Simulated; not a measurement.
# A two-dimensional sheet of Ta₂CF₂ of the M2XT2-hcp type: a line through a two-coordinate scan, part 2 of 2

Aim: follow the energy of a two-dimensional sheet of Ta₂CF₂ of the M2XT2-hcp type (5 atoms in the cell) along one coordinate, thickness: height of F4 above F5, all heights scaled alike, with the other held at lattice constant a of the sheet (both vectors scaled alike) = 2.978 Å.

DFT PBE+D3(BJ), scalar-relativistic, plane waves, PAW.

**6. Point (2.978 Å, 5.784 Å)**

The input, input.yaml:

```yaml
crystal:
  lattice:
    - [2.978, 0.0, 0.0]
    - [-1.489, 2.5790236525, 0.0]
    - [0.0, 0.0, 34.0]
  atoms:
    - { symbol: Ta, position: [0.3333333333, 0.6666666667, 0.5411126378] }
    - { symbol: Ta, position: [0.6666666667, 0.3333333333, 0.4588873622] }
    - { symbol: C, position: [0.0, 0.0, 0.5] }
    - { symbol: F, position: [0.0, 0.0, 0.5850588235] }
    - { symbol: F, position: [0.0, 0.0, 0.4149411765] }
  periodic: [true, true, false]
basis:
  ecutwfc: 420
kpoints:
  mp_grid: { grid: [15, 15, 1] }
hamiltonian:
  xc: pbe
  dispersion: d3bj
scf:
  occupations: { method: gaussian, width: 0.1 }
output:
  forces: true
  stress: true
  eigenvalues: true
  write_density: true
  write_potential: true
  elf: true
  volumetric_format: npy
```

Started as:

```sh
dft run input.yaml --threads 1 --pin off --max-ram 3072MiB --backend cpu --events-out ev --progress --plain --runs-dir out
```

The program printed:

```text
Warning: crystal.periodic: the lattice vector that does not repeat stood 0.000° off the slab's normal, 34.000 Å along it as the deck builds it. The run solves the slab on a vector along the normal, 35.368 Å long, with every atom where it was (on the deck's vector they left 28.22 Å outside them, and the widest stretch free of ions among them is 1.49 Å). A fractional position that the run reports is one of the run's cell, which starts as this one, and not of the deck's: it goes into a deck with that cell's vectors. The slab on that cell runs as it stands in a deck that lists each atom with its symbol and moment, types crystal.periodic and leaves out crystal.checkpoint, crystal.saddle_side, crystal.structure_sha256, crystal.space_group, crystal.setting, crystal.reduce_to_primitive, crystal.supercell, crystal.defects and each atom's wyckoff. Where those keys changed the vectors of the plane, lay the indices of each lattice_plane and lattice_line anew on these rows. Along the normal they count this vector already. An outside_sphere can name other atoms there (type this run's as sites). In the order of the run's atom list the slab is: crystal.lattice: [[2.978, 0.0, 0.0], [-1.489, 2.5790236525, 0.0], [0.0, -0.0, 35.367999996]]; position: [0.3333333332999999, 0.6666666666999999, 0.520182924883531]; position: [0.6666666666999999, 0.3333333332999999, 0.441138043331954]; position: [0.0, 0.0, 0.4806604841077426]; position: [0.0, 0.0, 0.5624293146700328]; position: [0.0, 0.0, 0.39889165354545253];
Warning: RAYON_NUM_THREADS=1 ignored (pool sized by the plan → 1); use --threads N
crystal.periodic: the lattice vector that does not repeat stood 0.000° off the slab's normal, 34.000 Å along it as the deck builds it. The run solves the slab on a vector along the normal, 35.368 Å long, with every atom where it was (on the deck's vector they left 28.22 Å outside them, and the widest stretch free of ions among them is 1.49 Å). A fractional position that the run reports is one of the run's cell, which starts as this one, and not of the deck's: it goes into a deck with that cell's vectors. The slab on that cell runs as it stands in a deck that lists each atom with its symbol and moment, types crystal.periodic and leaves out crystal.checkpoint, crystal.saddle_side, crystal.structure_sha256, crystal.space_group, crystal.setting, crystal.reduce_to_primitive, crystal.supercell, crystal.defects and each atom's wyckoff. Where those keys changed the vectors of the plane, lay the indices of each lattice_plane and lattice_line anew on these rows. Along the normal they count this vector already. An outside_sphere can name other atoms there (type this run's as sites). In the order of the run's atom list the slab is: crystal.lattice: [[2.978, 0.0, 0.0], [-1.489, 2.5790236525, 0.0], [0.0, -0.0, 35.367999996]]; position: [0.3333333332999999, 0.6666666666999999, 0.520182924883531]; position: [0.6666666666999999, 0.3333333332999999, 0.441138043331954]; position: [0.0, 0.0, 0.4806604841077426]; position: [0.0, 0.0, 0.5624293146700328]; position: [0.0, 0.0, 0.39889165354545253];
Engine: dft, x86_64-unknown-linux-gnu
Pseudopotentials: kind: paw
Pseudopotential: Ta, paw, valence charge 13, recommended cutoff 420 eV (normal), Ta.paw
Pseudopotential: C, paw, valence charge 4, recommended cutoff 420 eV (normal), C.paw
Pseudopotential: F, paw, valence charge 7, recommended cutoff 420 eV (normal), F.paw
Functional definition: PBE
  parameter kappa = 0.804
  parameter beta = 0.06672455060314922
  exchange = pbe_x(kappa = kappa, mu = beta*pi^2/3)
  correlation = pbe_c(beta = beta)
Crystal: 5 atoms, lattice volume = 271.638 Å³
Basis set: ecut = 420 eV, 5183 PW (Γ), exchange–correlation on 40×40×480 points (8 copies of the dense FFT grid, shifted against one another)
Bands: 27, of which v1, the nominal top of the filled ones, is band 22 counted from 1 (21 counted from 0)
Symmetry: 12 space group operations
Space group: P-3m1 (ITA 164), of the structure as read, at distance tolerance 6.5e-5 Å
k-points: 27 of 225
Non-local potential: Ta, projectors of the file, l = 0: 3, l = 1: 2, l = 2: 2, l = 3: 1
Non-local potential: C, projectors of the file, l = 0: 2, l = 1: 2, l = 2: 1
Non-local potential: F, projectors of the file, l = 0: 2, l = 1: 2, l = 2: 1
PAW form: soft (Blöchl's): semilocal exchange-correlation on the pseudo side does not see the compensation charge
PAW one-centre angular grid: Ta, 590 points (default); XC on 64 Gauss nodes
PAW one-centre angular grid: C, 110 points (default); XC on 64 Gauss nodes
PAW one-centre angular grid: F, 110 points (default); XC on 64 Gauss nodes
Initial density: superposition of atomic densities (neutral atoms: chi_scale 0, normalization atom), corrected by the library's trained network
Initial wavefunctions: pseudopotential atomic-orbital guess
Functional: x = pbe(κ = 0.804, μ = 0.2195149727645171), c = pbe(β = 0.06672455060314922)
SCF iter   1: F=—  HF=-21735.478690 eV  |F-HF|=—  |Δ(HF+E_count)|=         —  Δρ=4.90e-3  dr2=4.43e-2  ethr=1.77e-3  ⟨swp⟩=12.7  Hψ=5518  notcnv=0
preconditioner: auto → LDOS  [metal: Δε(μ)=0.080 eV  Ē_g=8.549 eV  σ=0.100 eV  W_gap=0.42  n_scr=22 (ndim 8)  ℏωp=11.0 eV  f_vac=0.763  D(μ)=0.65/eV (n_scr^D=6)  β→1.0]
SCF iter   2: F=—  HF=-21735.482455 eV  |F-HF|=—  |Δ(HF+E_count)|=   3.76e-3  Δρ=3.65e-3  dr2=3.08e-2  ethr=1.01e-4  ⟨swp⟩=3.1  Hψ=2009  notcnv=0  defer=20
SCF iter   3: F=—  HF=-21735.477786 eV  |F-HF|=—  |Δ(HF+E_count)|=   4.67e-3  Δρ=2.81e-3  dr2=1.73e-2  ethr=7.00e-5  ⟨swp⟩=3.4  Hψ=1665  notcnv=0  defer=20
SCF iter   4: F=—  HF=-21735.474400 eV  |F-HF|=—  |Δ(HF+E_count)|=   3.39e-3  Δρ=7.62e-4  dr2=1.16e-3  ethr=3.94e-5  ⟨swp⟩=3.0  Hψ=1494  notcnv=0  defer=10
SCF iter   5: F=—  HF=-21735.474081 eV  |F-HF|=—  |Δ(HF+E_count)|=   3.19e-4  Δρ=1.77e-4  dr2=7.48e-5  ethr=2.65e-6  ⟨swp⟩=3.7  Hψ=1682  notcnv=0  defer=10
SCF iter   6: F=—  HF=-21735.474167 eV  |F-HF|=—  |Δ(HF+E_count)|=   8.65e-5  Δρ=3.72e-5  dr2=1.98e-6  ethr=1.70e-7  ⟨swp⟩=3.3  Hψ=1570  notcnv=0  defer=10
SCF iter   7: F=-21735.474172 eV  HF=-21735.474172 eV  |F-HF|=3.96e-7  |Δ(HF+E_count)|=   4.33e-6  Δρ=7.33e-6  dr2=6.82e-8  ethr=2.27e-10  ⟨swp⟩=24.5  Hψ=10645  notcnv=0
SCF 1 converged in 7 iterations: F = -21735.474172 eV  dr2 = 6.82e-8
WARN: The output density's exchange-correlation potential varies sharply where the density is thin. Do not read a vacuum level from v_tot or v_xc, or from such a field of the output density. On a cell that repeats whose density bears no net charge and no dipole along the vacuum's axis use v_es (v_loc + v_h of the components); under efield.dipole_correction with no amplitude use v_es + v_field, which holds any external_charges[].barrier, or the levels of the report's work_function block, which leave it out; under a non-zero efield.amplitude the vacuum is tilted and has no level; on a cell that repeats and bears such a dipole with no correction it is tilted too, and efield.dipole_correction with no amplitude gives each side of its ramp a level where efield: is served; in a cell that repeats whose density bears a net charge (total_charge, or a fill off its count) it is curved and has none; of a slab under crystal.periodic whose density bears no net charge use v_es, which has a level on each side, short of where the two are joined; of another it falls or rises all the way out and has none; of a slab beside external_charges read slab_vacuum_level instead, which it has where they leave it neutral. The grid or the basis barely resolves most such structure, and the values can differ between equally converged runs; as a rule a tighter scf.convergence.dr2_threshold does not remove it. Where the density itself ripples (under the LDA too) a higher basis.ecutwfc lessens it. The files hold the spikes' plane waves up to the density's cutoff. Files: v_tot_of_output_density and the like, and their columns of v_z.tsv (output.write_potential); v_xc_of_output_density and the like, and their columns of v_comp_z.tsv (output.write_potential_components). Measured: with its Gaussian average of σ = 0.25 Å subtracted twice, the exchange-correlation potential is over 0.1 eV at 14 of the grid points where the equally averaged density (valence and model cores) is under 1e-3 e/Å³, and 0.204 eV at the most among them, at an averaged density of 3.7e-7 e/Å³. The input density's (outcome.potential() and, of a run that writes arrays, v_tot and v_xc) is over 0.1 eV, so measured, at 1966 points of its own thin density, 0.220 eV at the most. See output.write_potential in the manual, Limitations
SCF converged after 7 iterations
Free energy (F): -21735.474172 eV
Harris-Foulkes:  -21735.474172 eV  (|F-HF|=3.96e-7)
Internal energy: -21735.470792 eV  (E = F + TS)
E sigma→0 (E₀):  -21735.472482 eV
Entropy (-TS):   -0.003381 eV (-0.676 meV/atom)
Fermi energy:    -4.246311 eV
--- Per-component energies (eV) ---
  E_band       = -1149.692675
  E_kinetic    = 1234.245456
  E_local      = -151285.994507  (includes V_loc(G=0)·N_el)
  E_nonlocal   = 201.725957
  E_hartree    = 74868.642893
  E_xc         = -644.975471
  E_vxc        = -672.801003  (∫ρ·V_xc dr)
  E_paw        = -17292.842639  (= ΣΔE_a)
  E_vpaw       = -364.151412  (= ΣTr[D̂ρ^β])
  E_aug_tail   = 0.004320  (compensation charges beyond the density's cutoff)
  E_ewald      = 71184.862264
  E_disp       = -1.139064  (pairwise vdW)
  E_smearing   = -0.003381  (= −TS)
  E_closure    = 0.000000  (closes the sum)
  Σ components = -21735.474172   (vs F -21735.474172, Δ=0.00e0)
--- Forces (eV/Å), atoms counted from 1 ---
  atom   1  Ta     0.00000000    -0.00000000    -0.34920440
  atom   2  Ta    -0.00000000     0.00000000     0.34920440
  atom   3  C     -0.00000000     0.00000000     0.00000000
  atom   4  F      0.00000000    -0.00000000    -0.68408273
  atom   5  F     -0.00000000     0.00000000     0.68408273
  max |Σ_I F_I| component: 1.62e-17 eV/Å
--- 2D stress c σ (N/m, compression-positive) ---
       -2.791699       0.000000       0.000000
        0.000000      -2.791699       0.000000
        0.000000       0.000000       0.000000
  P = ½ c Tr σ = -2.7917 N/m
--- Band table (eV; the first three rows and the last of 27) ---
  k-point 0: bands = ["-73.3519", "-73.3387", "-40.3020", "-40.0342", "-39.4125", "-39.4125", "-39.3968", "-39.3968", "-30.3702", "-30.3516", "-17.6558", "-13.5040", "-12.1339", "-11.3128", "-11.3128", "-11.3008", "-11.3008", "-9.9040", "-7.5939", "-7.5939", "-6.8967", "-4.5485", "-4.5485", "-3.1353", "-2.6566", "-2.6566", "-2.6040"]
  k-point 1: bands = ["-73.3491", "-73.3361", "-40.2915", "-40.0292", "-39.4529", "-39.4367", "-39.4225", "-39.4041", "-30.3586", "-30.3418", "-17.5854", "-13.4083", "-12.1423", "-11.4136", "-11.3685", "-11.3224", "-11.3080", "-9.8582", "-7.8248", "-7.5856", "-6.8059", "-4.9080", "-4.4186", "-3.1455", "-2.8903", "-2.7533", "-2.5141"]
  k-point 2: bands = ["-73.3411", "-73.3289", "-40.2615", "-40.0159", "-39.5659", "-39.5473", "-39.4499", "-39.4256", "-30.3269", "-30.3148", "-17.3872", "-13.1557", "-12.1689", "-11.6676", "-11.5524", "-11.3508", "-11.3338", "-9.7519", "-8.3795", "-7.5695", "-6.5853", "-5.5605", "-4.0319", "-3.5658", "-2.8160", "-2.6152", "-2.4703"]
  k-point 26: bands = ["-73.2752", "-73.2752", "-40.0951", "-40.0263", "-40.0263", "-40.0242", "-39.8969", "-39.8969", "-30.1215", "-30.1183", "-15.6245", "-12.7070", "-12.7070", "-12.2907", "-12.2907", "-12.0389", "-12.0050", "-9.8965", "-9.8965", "-9.0841", "-5.1506", "-5.1506", "-2.6374", "-1.9675", "-1.9675", "-1.6569", "-0.7185"]
```

Wall time 9.2 s (1 thread of Intel Xeon 6975P-C (Granite Rapids), shared host); peak memory 0.58 GiB.

Read from this run: work function 4.25 eV.

Plane-averaged electrostatic potential energy of an electron across the slab, counted from the Fermi level:

(z (Å), V (eV)): (8.25, 4.25), (8.55, 4.25), (8.84, 4.25), (9.43, 4.25), (9.73, 4.25), (10.02, 4.25), (10.32, 4.25), (10.61, 4.25), (11.20, 4.25), (11.49, 4.25), (11.79, 4.24), (12.08, 4.24), (12.38, 4.22), (12.97, 4.01), (13.26, 3.52), (13.56, 0.82), (13.85, -4.13), (14.15, -6.91), (14.74, -7.40), (15.03, -12.65), (15.33, -18.88), (15.62, -21.25), (15.92, -17.68), (16.51, -8.06), (16.80, -9.53), (17.09, -10.19), (17.39, -8.25), (17.98, -15.43), (18.27, -20.59), (18.57, -20.38), (18.86, -15.02), (19.16, -8.68), (19.75, -7.28), (20.04, -5.47), (20.34, -1.07), (20.63, 3.15), (20.93, 3.89), (21.52, 4.21), (21.81, 4.24), (22.10, 4.24), (22.40, 4.25), (22.69, 4.25), (23.28, 4.25), (23.58, 4.25), (23.87, 4.25), (24.17, 4.25), (24.46, 4.25), (25.05, 4.25), (25.35, 4.25), (25.64, 4.25)

Density in a lattice plane of the grid's cell (edges 2.98 and 35.37 Å, at 0.000 of the third edge), which holds C and F.

Values in e/Å³, 12 rows by 6 columns:
```
0.00 0.00 0.00 0.00 0.00 0.00
0.00 0.00 0.00 0.00 0.00 0.00
0.00 0.00 0.00 0.00 0.00 0.00
0.00 0.00 0.00 0.00 0.00 0.00
0.95 0.40 0.06 0.02 0.06 0.40
1.02 0.72 0.41 0.34 0.41 0.72
2.01 0.84 0.24 0.20 0.24 0.84
0.00 0.00 0.00 0.00 0.00 0.00
0.00 0.00 0.00 0.00 0.00 0.00
0.00 0.00 0.00 0.00 0.00 0.00
0.00 0.00 0.00 0.00 0.00 0.00
0.00 0.00 0.00 0.00 0.00 0.00
```
Columns run along the first of these edges and rows up along the second, over one cell in 6 and 12 even steps from the bottom left corner. Atoms in the plane (fractional): C at (0.00, 0.48), F at (0.00, 0.56), F at (0.00, 0.40).

ELF in the same plane.

Ten even steps from ' ' (0.00) to '@' (0.79):
```
            
            
            
            
            
            
            
--::      ::
@@@@::  ::@@
@@%%--..--%%
**==::--::==
++@@++  ++@@
            
            
            
            
            
            
            
            
```
Columns run along the first of these edges and rows up along the second, over one cell in 6 and 20 even steps from the bottom left corner. Atoms in the plane (fractional): C at (0.00, 0.48), F at (0.00, 0.56), F at (0.00, 0.40).

Both are smooth fields of the valence electrons: close to the nuclei they are not physical.

Maxima of ELF outside the ion cores: 0.84 beside F, off the lines to its neighbours, 0.5 Å from F; 0.80 between the atoms, 1.7 Å from Ta; 0.78 in the shell around C, 0.7 Å from C.

**7. The run at (2.978 Å, 5.881 Å)**

The input, input.yaml:

```yaml
crystal:
  lattice:
    - [2.978, 0.0, 0.0]
    - [-1.489, 2.5790236525, 0.0]
    - [0.0, 0.0, 34.0]
  atoms:
    - { symbol: Ta, position: [0.3333333333, 0.6666666667, 0.5418021132] }
    - { symbol: Ta, position: [0.6666666667, 0.3333333333, 0.4581978868] }
    - { symbol: C, position: [0.0, 0.0, 0.5] }
    - { symbol: F, position: [0.0, 0.0, 0.5864852941] }
    - { symbol: F, position: [0.0, 0.0, 0.4135147059] }
  periodic: [true, true, false]
basis:
  ecutwfc: 420
kpoints:
  mp_grid: { grid: [15, 15, 1] }
hamiltonian:
  xc: pbe
  dispersion: d3bj
scf:
  occupations: { method: gaussian, width: 0.1 }
output:
  forces: true
  stress: true
  eigenvalues: true
```

Started as:

```sh
dft run input.yaml --threads 1 --pin off --max-ram 3072MiB --backend cpu --events-out ev --progress --plain --runs-dir out
```

The program printed (excerpt; [...] marks lines left out):

```text
Warning: crystal.periodic: the lattice vector that does not repeat stood 0.000° off the slab's normal, 34.000 Å along it as the deck builds it. The run solves the slab on a vector along the normal, 35.562 Å long, with every atom where it was (on the deck's vector they left 28.12 Å outside [...]
Warning: RAYON_NUM_THREADS=1 ignored (pool sized by the plan → 1); use --threads N
[...]
Pseudopotentials: kind: paw
Pseudopotential: Ta, paw, valence charge 13, recommended cutoff 420 eV (normal), Ta.paw
Pseudopotential: C, paw, valence charge 4, recommended cutoff 420 eV (normal), C.paw
Pseudopotential: F, paw, valence charge 7, recommended cutoff 420 eV (normal), F.paw
Functional definition: PBE
[...]
Crystal: 5 atoms, lattice volume = 273.128 Å³
Basis set: ecut = 420 eV, 5195 PW (Γ), exchange–correlation on 40×40×480 points (8 copies of the dense FFT grid, shifted against one another)
Bands: 27, of which v1, the nominal top of the filled ones, is band 22 counted from 1 (21 counted from 0)
Symmetry: 12 space group operations
Space group: P-3m1 (ITA 164), of the structure as read, at distance tolerance 6.5e-5 Å
k-points: 27 of 225
[...]
SCF iter   1: F=—  HF=-21735.377503 eV  |F-HF|=—  |Δ(HF+E_count)|=         —  Δρ=4.87e-3  dr2=4.58e-2  ethr=1.77e-3  ⟨swp⟩=12.8  Hψ=5525  notcnv=0
[...]
SCF iter   8: F=-21735.372650 eV  HF=-21735.372650 eV  |F-HF|=2.27e-8  |Δ(HF+E_count)|=   2.62e-7  Δρ=1.63e-6  dr2=4.01e-9  ethr=2.27e-10  ⟨swp⟩=16.8  Hψ=4983  notcnv=0
[...]
SCF converged after 8 iterations
Free energy (F): -21735.372650 eV
[...]
E sigma→0 (E₀):  -21735.370829 eV
Entropy (-TS):   -0.003643 eV (-0.729 meV/atom)
Fermi energy:    -4.495137 eV
[...]
--- Forces (eV/Å), atoms counted from 1 ---
  atom   1  Ta    -0.00000000     0.00000000    -0.51549466
  atom   2  Ta     0.00000000    -0.00000000     0.51549466
  atom   3  C      0.00000000     0.00000000     0.00000000
  atom   4  F     -0.00000000     0.00000000    -0.98524005
  atom   5  F      0.00000000    -0.00000000     0.98524005
[...]
--- 2D stress c σ (N/m, compression-positive) ---
       -3.982729       0.000000       0.000000
        0.000000      -3.982729       0.000000
        0.000000       0.000000       0.000000
  P = ½ c Tr σ = -3.9827 N/m
--- Band table (eV; the first three rows and the last of 27) ---
[...]
```

Wall time 6.7 s (1 thread of Intel Xeon 6975P-C (Granite Rapids), shared host); peak memory 0.58 GiB.

Read from this run: work function 4.50 eV.

**8. Results**

This closing draws on all 2 parts.

| thickness: height of F4 above F5, all heights scaled alike (Å) | step | energy (meV/atom) | slope (meV/atom per Å) | work function of the top face (eV) |
| --- | --- | --- | --- | --- |
| 5.299 | 3 | 44 | −316 | 3.19 |
| 5.396 | – | 19 | −202 | 3.39 |
| 5.493 | 4 | 4.6 | −97 | 3.59 |
| 5.590 | – | 0 | 0 | 3.80 |
| 5.687 | 5 | 4.4 | 89 | 4.01 |
| 5.784 | 6 | 17 | 171 | 4.25 |
| 5.881 | 7 | 37 | 247 | 4.50 |

Energies count from the lowest point of the line. Rows without a step come from runs not printed here or follow by symmetry. Slopes come from the forces (and the stress, where the cell changes), not from differences of energies.

In words: The lowest point of the line is at 5.590 Å. Energies and slopes round the minimum, fitted together, put the minimum at 5.5900 Å, with a curvature of about 960 meV/atom per Å². The highest point computed, at 5.299 Å, lies 44 meV/atom above the lowest. This is one cut through a surface in two coordinates; it holds the lowest point sampled, which need not be a minimum. The runs treat Ta without spin-orbit coupling.
